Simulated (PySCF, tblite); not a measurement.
# C₆H₁₄OSi: protonation, NMR shifts, electronic excitations

Aim: compute the protonation, NMR shifts, electronic excitations of C₆H₁₄OSi (`C=C(C)O[Si](C)(C)C`).

Programs: tblite 0.8.0 and PySCF 2.14.0, with routines of our own; each step states its level. All values are computed. Atoms count from 0.

## Step 1: The starting structure

22 atoms, charge 0, multiplicity 1; geometry from: start built from the parent or by distance geometry.

## Step 2: Geometry optimisation with GFN2-xTB

Job settings and geometry (Å):

```
{"job": {"kind": "relax", "xc": "GFN2-xTB", "basis": "xTB"}, "charge": 0, "multiplicity": 1}
C      2.473700     0.424800    -1.346000
C      1.596900    -0.332900    -0.674800
C      2.088800    -1.358400     0.362600
O      0.260500    -0.316900    -1.009900
Si    -0.914000     0.163300     0.114900
C     -0.347300     1.628100     1.130100
C     -1.403300    -1.227100     1.248800
C     -2.445400     0.711300    -0.832400
H      2.102800     1.093900    -2.114400
H      3.516400     0.407700    -1.150600
H      1.820700    -1.030200     1.368400
H      1.590300    -2.328000     0.175600
H      3.144200    -1.498400     0.328300
H     -0.038300     2.463400     0.486300
H      0.515400     1.372900     1.758500
H     -1.145500     1.971000     1.821300
H     -0.564900    -1.523500     1.899800
H     -2.233100    -0.933300     1.903000
H     -1.728900    -2.100900     0.694800
H     -2.216000     1.536000    -1.501200
H     -3.244000     1.038600    -0.136700
H     -2.849900    -0.122800    -1.434500
```

On the command line:

```
OMP_NUM_THREADS=1 python redox_run.py task.json out
```

One launch serves the whole session: the jobs run in the order shown.

Standard output:

```text
step      E/eV     max force
  0    -701.48944    1.628
  1    -701.62206    0.922
  2    -701.65223    0.595
  3    -701.67416    0.411
  4    -701.69171    0.253
  5    -701.69981    0.223
  6    -701.70939    0.239
  7    -701.71545    0.168
  8    -701.71964    0.122
  9    -701.72297    0.134
 10    -701.72642    0.151
 11    -701.72969    0.135
 12    -701.73264    0.147
 13    -701.73526    0.101
 14    -701.73784    0.119
 15    -701.74076    0.167
 16    -701.74445    0.175
 17    -701.74877    0.141
 18    -701.75272    0.143
 19    -701.75536    0.122
 20    -701.75692    0.090
 21    -701.75810    0.079
 22    -701.75917    0.087
 23    -701.76012    0.086
 24    -701.76099    0.069
 25    -701.76188    0.064
 26    -701.76288    0.085
 27    -701.76402    0.097
 28    -701.76516    0.082
 29    -701.76609    0.059
 30    -701.76677    0.064
 31    -701.76729    0.060
 32    -701.76774    0.049
 33    -701.76817    0.054
 34    -701.76864    0.056
 35    -701.76918    0.068
 36    -701.76982    0.059
 37    -701.77051    0.073
 38    -701.77116    0.064
 39    -701.77171    0.072
 40    -701.77224    0.068
 41    -701.77287    0.075
 42    -701.77363    0.083
 43    -701.77436    0.053
 44    -701.77495    0.057
 45    -701.77548    0.050
 46    -701.77604    0.072
 47    -701.77662    0.059
 48    -701.77709    0.050
 49    -701.77743    0.042
 50    -701.77770    0.043
 51    -701.77794    0.040
 52    -701.77815    0.038
 53    -701.77836    0.035
 54    -701.77861    0.046
 55    -701.77894    0.059
 56    -701.77931    0.049
 57    -701.77967    0.052
 58    -701.77999    0.051
 59    -701.78030    0.043
 60    -701.78061    0.041
 61    -701.78082    0.026
 62    -701.78093    0.019
 63    -701.78100    0.020
 64    -701.78110    0.026
 65    -701.78124    0.028
 66    -701.78144    0.030
 67    -701.78167    0.035
 68    -701.78192    0.035
 69    -701.78220    0.036
 70    -701.78255    0.041
 71    -701.78294    0.042
 72    -701.78332    0.042
 73    -701.78366    0.037
 74    -701.78397    0.045
 75    -701.78426    0.040
 76    -701.78456    0.049
 77    -701.78482    0.047
 78    -701.78501    0.032
 79    -701.78516    0.031
 80    -701.78537    0.040
 81    -701.78565    0.048
 82    -701.78600    0.040
 83    -701.78634    0.045
 84    -701.78668    0.040
 85    -701.78703    0.063
 86    -701.78737    0.059
 87    -701.78758    0.037
 88    -701.78774    0.026
 89    -701.78785    0.027
 90    -701.78800    0.039
 91    -701.78817    0.037
 92    -701.78839    0.027
 93    -701.78856    0.024
 94    -701.78870    0.028
 95    -701.78882    0.029
 96    -701.78894    0.023
 97    -701.78908    0.027
 98    -701.78925    0.033
 99    -701.78943    0.045
100    -701.78957    0.038
101    -701.78968    0.021
102    -701.78976    0.019
103    -701.78983    0.018
104    -701.78989    0.019
105    -701.78995    0.020
106    -701.79003    0.028
107    -701.79017    0.032
108    -701.79038    0.037
109    -701.79061    0.039
110    -701.79077    0.029
111    -701.79087    0.021
112    -701.79094    0.017
113    -701.79102    0.015
114    -701.79110    0.015
115    -701.79114    0.015
116    -701.79117    0.012
117    -701.79120    0.011
118    -701.79124    0.010
119    -701.79128    0.010
120    -701.79130    0.009
```

The steps of the relaxation: (not every step is listed)

| step | energy from step 0 (eV) | largest force (eV/Å) |
| --- | --- | --- |
| 0 | 0.0000 | 1.6280 |
| 1 | -0.1326 | 0.9225 |
| 2 | -0.1628 | 0.5947 |
| 3 | -0.1847 | 0.4109 |
| 4 | -0.2023 | 0.2535 |
| 5 | -0.2104 | 0.2234 |
| 6 | -0.2200 | 0.2391 |
| 7 | -0.2260 | 0.1684 |
| 8 | -0.2302 | 0.1223 |
| 18 | -0.2633 | 0.1428 |
| 28 | -0.2757 | 0.0824 |
| 38 | -0.2817 | 0.0641 |
| 48 | -0.2877 | 0.0503 |
| 58 | -0.2906 | 0.0511 |
| 68 | -0.2925 | 0.0354 |
| 78 | -0.2956 | 0.0316 |
| 88 | -0.2983 | 0.0261 |
| 98 | -0.2998 | 0.0335 |
| 108 | -0.3009 | 0.0366 |
| 115 | -0.3017 | 0.0153 |
| 116 | -0.3017 | 0.0124 |
| 117 | -0.3018 | 0.0114 |
| 118 | -0.3018 | 0.0100 |
| 119 | -0.3018 | 0.0099 |
| 120 | -0.3019 | 0.0087 |

Close pairs (by a distance rule), those that changed most:

| bond | before (Å) | after (Å) | change (Å) |
| --- | --- | --- | --- |
| O3–Si4 | 1.696 | 1.636 | -0.059 |
| Si4–C6 | 1.860 | 1.911 | +0.051 |
| C1–C2 | 1.539 | 1.497 | -0.042 |
| Si4–C5 | 1.870 | 1.909 | +0.039 |
| C5–H15 | 1.110 | 1.085 | -0.025 |
| C7–H20 | 1.109 | 1.085 | -0.024 |
| C1–O3 | 1.378 | 1.355 | -0.023 |
| C7–H21 | 1.105 | 1.085 | -0.020 |

The end geometry stands in the next job.

## Step 3: Harmonic vibrations with GFN2-xTB

Job settings and geometry (Å):

```
{"job": {"kind": "ir", "xc": "GFN2-xTB", "basis": "xTB"}, "charge": 0, "multiplicity": 1}
C      2.499191     0.197002    -1.617307
C      1.632938    -0.300842    -0.745725
C      1.996277    -1.278311     0.328395
O      0.327834     0.056101    -0.814625
Si    -0.896919     0.279802     0.247416
C     -0.494034     1.725133     1.427312
C     -1.318480    -1.266179     1.288866
C     -2.337167     0.698682    -0.915185
H      2.189426     0.901194    -2.367624
H      3.533447    -0.089799    -1.602435
H      1.822314    -0.830935     1.305877
H      1.366676    -2.162200     0.246374
H      3.038605    -1.569106     0.246943
H     -0.205868     2.610957     0.868323
H      0.326645     1.486138     2.098828
H     -1.349426     1.988221     2.040879
H     -0.592109    -1.445439     2.076801
H     -2.287104    -1.157370     1.766699
H     -1.362654    -2.160434     0.672798
H     -2.110908     1.561241    -1.533217
H     -3.234050     0.923888    -0.348197
H     -2.565455    -0.128973    -1.579072
```

Standard output:

```text
mode    cm-1     km/mol
  1      22.8      0.13
  2      59.3      1.00
  3      83.9      0.05
  4      97.3      0.03
  5     112.3      0.48
  6     135.4      0.02
  7     156.1      0.37
  8     172.4      0.08
  9     185.5      0.24
 10     195.2      4.36
 11     222.7     15.31
 12     243.7     17.35
 13     379.2      7.16
 14     452.6     10.78
 15     484.5      1.95
 16     608.5      1.51
 17     700.7     11.17
 18     718.8      9.42
 19     728.2     16.19
 20     746.1      8.59
 21     777.9      0.28
 22     793.6      2.36
 23     801.1      2.45
 24     843.9      7.66
 25     854.8    239.97
 26     861.1    237.55
 27     874.8    185.68
 28     918.4     48.14
 29    1011.6     64.09
 30    1036.6      5.93
 31    1055.4    240.22
 32    1266.5    362.15
 33    1377.3     13.97
 34    1378.4     27.18
 35    1379.2     17.91
 36    1383.8      8.03
 37    1397.9     12.82
 38    1463.9      5.53
 39    1474.0     10.07
 40    1486.7      0.08
 41    1487.2      0.21
 42    1489.4      1.47
 43    1491.6      0.35
 44    1495.3      0.41
 45    1498.7      0.62
 46    1711.4    144.14
 47    3010.4     24.30
 48    3026.5     20.66
 49    3028.1     16.87
 50    3032.1     27.61
 51    3034.7     45.22
 52    3039.0     15.71
 53    3047.7     34.68
 54    3050.0      4.65
 55    3052.8     23.42
 56    3053.7     21.71
 57    3057.8     74.18
 58    3063.3     22.76
 59    3130.7      6.84
 60    3164.8     35.54
ZPE 483.934  H(298)-E 520.483  G(298)-E 384.515 kJ/mol  S 456.04 J/(mol K)
```

Which atoms move in the most intense modes:

| cm⁻¹ | km/mol | atoms |
| --- | --- | --- |
| 855 | 240.0 | Si4 19 %, H19 18 %, H21 15 %, H13 11 % |
| 861 | 237.6 | Si4 25 %, H16 17 %, H14 12 % |
| 875 | 185.7 | H20 16 %, Si4 13 %, H15 12 %, H17 11 % |
| 1012 | 64.1 | H12 22 %, C2 18 %, H11 16 %, C0 12 % |
| 1055 | 240.2 | O3 44 %, H12 12 % |
| 1266 | 362.1 | C1 60 %, O3 19 % |
| 1711 | 144.1 | C1 55 %, C0 38 % |
| 3058 | 74.2 | H20 68 %, H15 16 % |

## Step 4: Optimising the geometry at PBE0-D3(BJ)/def2-SVP

The job, as its differences from that of step 3:

```diff
@@ -1,2 +1,2 @@
-{"job": {"kind": "ir", "xc": "GFN2-xTB", "basis": "xTB"}, "charge": 0, "multiplicity": 1}
+{"job": {"xc": "PBE0", "basis": "def2-SVP", "d3": "d3bj", "grid": 1, "kind": "geom"}, "charge": 0, "multiplicity": 1}
 C      2.499191     0.197002    -1.617307
```

Standard output:

```text
step   0  E = -601.03781341  max force = 0.031472
step   1  E = -601.04298023  max force = 0.004356
step   2  E = -601.04332103  max force = 0.002397
step   3  E = -601.04293611  max force = 0.002800
step   4  E = -601.04332615  max force = 0.001488
step   5  E = -601.04343605  max force = 0.001630
step   6  E = -601.04348432  max force = 0.000355
step   7  E = -601.04350220  max force = 0.000337
step   8  E = -601.04351716  max force = 0.000293
optimisation converged
```

It took 4.6 min on 1 thread of Arm Neoverse N1, shared host; peak memory 0.83 GiB.

The steps of the relaxation: (the energy doesn't fall at every step)

| step | energy from step 0 (eV) | largest force component (eV/Å) |
| --- | --- | --- |
| 0 | 0.0000 | 1.6184 |
| 1 | -0.1406 | 0.2240 |
| 2 | -0.1499 | 0.1233 |
| 3 | -0.1394 | 0.1440 |
| 4 | -0.1500 | 0.0765 |
| 5 | -0.1530 | 0.0838 |
| 6 | -0.1543 | 0.0183 |
| 7 | -0.1548 | 0.0173 |
| 8 | -0.1552 | 0.0151 |

Close pairs (by a distance rule), those that changed most:

| bond | before (Å) | after (Å) | change (Å) |
| --- | --- | --- | --- |
| O3–Si4 | 1.636 | 1.690 | +0.053 |
| Si4–C6 | 1.911 | 1.876 | -0.035 |
| Si4–C5 | 1.909 | 1.874 | -0.035 |
| Si4–C7 | 1.898 | 1.866 | -0.032 |
| C7–H20 | 1.085 | 1.102 | +0.017 |
| C5–H15 | 1.085 | 1.102 | +0.017 |
| C0–H9 | 1.073 | 1.090 | +0.017 |
| C6–H17 | 1.086 | 1.102 | +0.017 |

The next job starts from the end point, and lists it.

| at the end point | value |
| --- | --- |
| point group (found at 0.08 Å tolerance) | C1 |
| rotational constants (GHz, main isotopes) | 2.373, 1.120, 1.013 |
| dipole moment (D) | 1.82 |

## Step 5: Single point (C₆H₁₄OSi): wB97X-D3(BJ)/def2-TZVP

Geometry: PBE0-D3(BJ)/def2-SVP.

Job settings and geometry (Å):

```
{"job": {"kind": "sp", "xc": "wB97X", "basis": "def2-TZVP", "d3": "d3bj", "grid": 2}, "charge": 0, "multiplicity": 1}
C      2.491623     0.266073    -1.585388
C      1.631646    -0.281509    -0.717566
C      2.046841    -1.149051     0.430681
O      0.299116    -0.104505    -0.877786
Si    -0.948996     0.216637     0.214969
C     -0.434813     1.620793     1.344520
C     -1.379499    -1.317502     1.204738
C     -2.382694     0.700972    -0.877153
H      2.127170     0.881496    -2.409712
H      3.563297     0.090605    -1.489534
H      1.745572    -0.705757     1.394849
H      1.560355    -2.135602     0.362224
H      3.134629    -1.292783     0.448637
H     -0.152408     2.507979     0.756480
H      0.426319     1.345740     1.973338
H     -1.261197     1.904841     2.015788
H     -0.585570    -1.600659     1.911923
H     -2.300861    -1.147519     1.785472
H     -1.559380    -2.172073     0.533462
H     -2.131581     1.588948    -1.477299
H     -3.276239     0.933226    -0.276226
H     -2.639039    -0.114746    -1.570772
```

Standard output:

```text
coarse grid: 17912 points
cycle   1  E = -602.0796369096  dE =  8.839e-01  |g| = 6.865e-01  |ddm| = 3.239e+00
cycle   2  E = -602.0958167814  dE = -1.618e-02  |g| = 6.932e-01  |ddm| = 8.363e-01
cycle   3  E = -602.1744579456  dE = -7.864e-02  |g| = 8.127e-02  |ddm| = 4.630e-01
cycle   4  E = -602.1756613610  dE = -1.203e-03  |g| = 3.562e-02  |ddm| = 7.388e-02
cycle   5  E = -602.1759573294  dE = -2.960e-04  |g| = 8.439e-03  |ddm| = 3.405e-02
cycle   6  E = -602.1759735187  dE = -1.619e-05  |g| = 2.349e-03  |ddm| = 7.548e-03
cycle   7  E = -602.1759753957  dE = -1.877e-06  |g| = 5.804e-04  |ddm| = 3.495e-03
final grid: 165592 points
cycle   8  E = -602.1587305533  dE = -6.979e-05  |g| = 5.270e-03  |ddm| = 5.472e-02
cycle   9  E = -602.1587314727  dE = -9.194e-07  |g| = 5.079e-03  |ddm| = 8.129e-03
cycle  10  E = -602.1587358073  dE = -4.335e-06  |g| = 6.686e-04  |ddm| = 2.864e-03
cycle  11  E = -602.1587358819  dE = -7.459e-08  |g| = 2.516e-04  |ddm| = 8.146e-04
cycle  12  E = -602.1587358973  dE = -1.543e-08  |g| = 4.658e-05  |ddm| = 3.692e-04
cycle  13  E = -602.1587358980  dE = -6.075e-10  |g| = 2.150e-05  |ddm| = 7.799e-05
converged SCF energy = -602.1587358980
```

Run time: 91 s. Hardware: 1 thread of Arm Neoverse N1, shared host; peak memory 1.6 GiB.

## Step 6: Optimising the geometry with GFN2-xTB

This step treats C₆H₁₅OSi+, `CC(C)=[O+][Si](C)(C)C`.

Job settings and geometry (Å):

```
{"job": {"kind": "relax", "xc": "GFN2-xTB", "basis": "xTB"}, "charge": 1, "multiplicity": 1}
C      2.507900     0.260000    -1.590700
C      1.620900    -0.272900    -0.740600
C      2.064300    -1.156700     0.433900
O      0.296600    -0.089900    -0.898400
Si    -0.952200     0.212800     0.226300
C     -0.445800     1.619100     1.335700
C     -1.379100    -1.311700     1.193700
C     -2.371200     0.710000    -0.872100
H      2.136200     0.874700    -2.410900
H      3.553900     0.087900    -1.484200
H      1.738700    -0.709700     1.388000
H      1.551900    -2.142300     0.362100
H      3.123500    -1.290400     0.465200
H     -0.145000     2.506100     0.747600
H      0.418800     1.362700     1.973800
H     -1.267600     1.906800     2.036800
H     -0.584400    -1.594500     1.914900
H     -2.304400    -1.158900     1.782000
H     -1.561500    -2.166200     0.541900
H     -2.122300     1.591800    -1.468400
H     -3.283800     0.945800    -0.271100
H     -2.642000    -0.109900    -1.571500
H      2.454900     1.055800    -0.841400
```

Standard output:

```text
step      E/eV     max force
  0    -702.97706    7.706
  1    -703.63346    3.279
  2    -703.86874    1.573
  3    -704.08190    1.333
  4    -704.17416    1.162
  5    -704.27789    1.120
  6    -704.33058    0.763
  7    -704.36623    0.662
  8    -704.39307    0.513
  9    -704.41465    0.390
 10    -704.43761    0.453
 11    -704.45804    0.414
 12    -704.47157    0.321
 13    -704.48006    0.244
 14    -704.48775    0.361
 15    -704.49852    0.426
 16    -704.51302    0.448
 17    -704.52687    0.418
 18    -704.53620    0.226
 19    -704.54075    0.148
 20    -704.54284    0.121
 21    -704.54427    0.096
 22    -704.54514    0.063
 23    -704.54605    0.084
 24    -704.54752    0.123
 25    -704.54975    0.158
 26    -704.55235    0.166
 27    -704.55483    0.168
 28    -704.55742    0.130
 29    -704.56090    0.172
 30    -704.56571    0.229
 31    -704.57069    0.221
 32    -704.57448    0.187
 33    -704.57727    0.168
 34    -704.58035    0.193
 35    -704.58411    0.180
 36    -704.58801    0.156
 37    -704.59062    0.122
 38    -704.59265    0.091
 39    -704.59434    0.117
 40    -704.59624    0.103
 41    -704.59794    0.127
 42    -704.59988    0.146
 43    -704.60263    0.145
 44    -704.60636    0.156
 45    -704.60966    0.133
 46    -704.61170    0.142
 47    -704.61312    0.117
 48    -704.61428    0.106
 49    -704.61557    0.057
 50    -704.61647    0.064
 51    -704.61755    0.079
 52    -704.61857    0.075
 53    -704.61975    0.091
 54    -704.62106    0.086
 55    -704.62235    0.086
 56    -704.62356    0.087
 57    -704.62478    0.094
 58    -704.62598    0.087
 59    -704.62697    0.087
 60    -704.62786    0.081
 61    -704.62883    0.076
 62    -704.63020    0.099
 63    -704.63146    0.076
 64    -704.63220    0.056
 65    -704.63249    0.032
 66    -704.63263    0.030
 67    -704.63273    0.026
 68    -704.63288    0.031
 69    -704.63304    0.037
 70    -704.63319    0.030
 71    -704.63327    0.016
 72    -704.63333    0.018
 73    -704.63339    0.019
 74    -704.63347    0.026
 75    -704.63357    0.024
 76    -704.63367    0.021
 77    -704.63378    0.019
 78    -704.63389    0.022
 79    -704.63401    0.026
 80    -704.63412    0.022
 81    -704.63423    0.020
 82    -704.63432    0.021
 83    -704.63439    0.020
 84    -704.63444    0.019
 85    -704.63449    0.016
 86    -704.63456    0.022
 87    -704.63463    0.024
 88    -704.63470    0.020
 89    -704.63475    0.017
 90    -704.63479    0.018
 91    -704.63486    0.020
 92    -704.63492    0.024
 93    -704.63497    0.019
 94    -704.63499    0.011
 95    -704.63501    0.009
```

Relaxation path: (not every step is listed)

| step | energy from step 0 (eV) | largest force (eV/Å) |
| --- | --- | --- |
| 0 | 0.0000 | 7.7059 |
| 1 | -0.6564 | 3.2792 |
| 2 | -0.8917 | 1.5725 |
| 3 | -1.1048 | 1.3329 |
| 4 | -1.1971 | 1.1616 |
| 5 | -1.3008 | 1.1197 |
| 6 | -1.3535 | 0.7627 |
| 7 | -1.3892 | 0.6615 |
| 8 | -1.4160 | 0.5127 |
| 16 | -1.5360 | 0.4476 |
| 24 | -1.5705 | 0.1233 |
| 32 | -1.5974 | 0.1870 |
| 40 | -1.6192 | 0.1033 |
| 48 | -1.6372 | 0.1059 |
| 56 | -1.6465 | 0.0871 |
| 64 | -1.6551 | 0.0557 |
| 72 | -1.6563 | 0.0179 |
| 80 | -1.6571 | 0.0224 |
| 88 | -1.6576 | 0.0195 |
| 90 | -1.6577 | 0.0179 |
| 91 | -1.6578 | 0.0200 |
| 92 | -1.6579 | 0.0241 |
| 93 | -1.6579 | 0.0191 |
| 94 | -1.6579 | 0.0110 |
| 95 | -1.6579 | 0.0091 |

Close pairs (by a distance rule), those that changed most:

| bond | before (Å) | after (Å) | change (Å) |
| --- | --- | --- | --- |
| C0–C1 | 1.339 | 1.476 | +0.137 |
| C1–O3 | 1.346 | 1.242 | -0.105 |
| O3–Si4 | 1.708 | 1.799 | +0.091 |
| C1–C2 | 1.535 | 1.476 | -0.060 |
| Si4–C6 | 1.855 | 1.898 | +0.043 |
| Si4–C5 | 1.861 | 1.895 | +0.034 |
| C7–H20 | 1.118 | 1.086 | -0.032 |
| C5–H15 | 1.118 | 1.086 | -0.032 |

The next job starts from the end point, and lists it.

## Step 7: Harmonic vibrations with GFN2-xTB

Job settings and geometry (Å):

```
{"job": {"kind": "ir", "xc": "GFN2-xTB", "basis": "xTB"}, "charge": 1, "multiplicity": 1}
C      2.483465     0.248024    -1.664537
C      1.573727    -0.149679    -0.572472
C      2.062407    -1.119304     0.426987
O      0.432304     0.337452    -0.537982
Si    -1.079903     0.343461     0.435759
C     -0.691105     1.771781     1.619578
C     -1.287637    -1.361279     1.244245
C     -2.277666     0.716327    -0.977014
H      1.959992     0.806894    -2.436295
H      2.976744    -0.624260    -2.090968
H      1.662123    -0.902698     1.414570
H      1.702278    -2.112384     0.146858
H      3.147654    -1.158933     0.452916
H     -0.422001     2.675804     1.078405
H      0.120854     1.543546     2.306556
H     -1.564233     2.005662     2.221251
H     -0.620874    -1.525349     2.087556
H     -2.299802    -1.459786     1.626494
H     -1.140866    -2.174392     0.536711
H     -1.970882     1.593377    -1.541970
H     -3.274811     0.910624    -0.594469
H     -2.358921    -0.112340    -1.676638
H      3.275485     0.877580    -1.253000
```

Standard output:

```text
mode    cm-1     km/mol
  1     -15.8      0.79
  2      48.8      1.22
  3      67.5      1.28
  4      94.1      0.21
  5     103.5      0.23
  6     111.6      0.17
  7     133.9      3.32
  8     144.2      0.30
  9     156.3      0.35
 10     168.0      3.65
 11     190.6      3.05
 12     205.3      9.91
 13     239.5     22.11
 14     274.7     60.33
 15     422.0     31.80
 16     481.2      0.79
 17     535.8     31.80
 18     639.4      9.92
 19     760.1      4.36
 20     767.9      0.77
 21     783.6      0.04
 22     801.0      2.29
 23     804.0      3.82
 24     836.7      3.44
 25     867.4    206.61
 26     868.5    214.30
 27     873.2    239.37
 28     889.2      9.95
 29     962.6      6.60
 30    1027.0     54.69
 31    1057.2      2.49
 32    1260.1    156.31
 33    1343.0    163.78
 34    1351.1    105.02
 35    1370.9     34.11
 36    1374.4     41.76
 37    1380.2     20.31
 38    1399.8     50.95
 39    1404.4      9.85
 40    1417.8     43.79
 41    1430.7     22.19
 42    1443.9      1.71
 43    1447.8      2.03
 44    1451.2      2.64
 45    1454.8      5.03
 46    1455.9      6.59
 47    1467.0      9.42
 48    1577.4    480.49
 49    2980.2      6.72
 50    2984.1     13.88
 51    3023.3      8.32
 52    3024.5     10.39
 53    3026.4     10.43
 54    3026.8     17.68
 55    3029.6      6.28
 56    3032.8      4.18
 57    3034.4      7.13
 58    3048.0      2.38
 59    3052.5      0.77
 60    3054.6      1.85
 61    3059.2      4.00
 62    3062.0      1.17
 63    3066.6      0.89
ZPE 507.611  H(298)-E 546.938  G(298)-E 404.397 kJ/mol  S 478.08 J/(mol K)
```

Which atoms move in the most intense modes:

| cm⁻¹ | km/mol | atoms |
| --- | --- | --- |
| 275 | 60.3 | Si4 49 %, C0 16 % |
| 867 | 206.6 | Si4 21 %, H13 18 %, H19 18 % |
| 868 | 214.3 | Si4 19 %, H21 18 %, H18 17 % |
| 873 | 239.4 | Si4 18 %, H16 15 %, H14 14 %, H17 10 % |
| 1260 | 156.3 | C1 62 %, H8 11 % |
| 1343 | 163.8 | H9 35 %, H22 34 %, C0 13 % |
| 1351 | 105.0 | H11 30 %, H10 29 %, H12 15 %, C2 15 % |
| 1577 | 480.5 | C1 63 %, O3 29 % |

(Continued in part 2 of 4.)
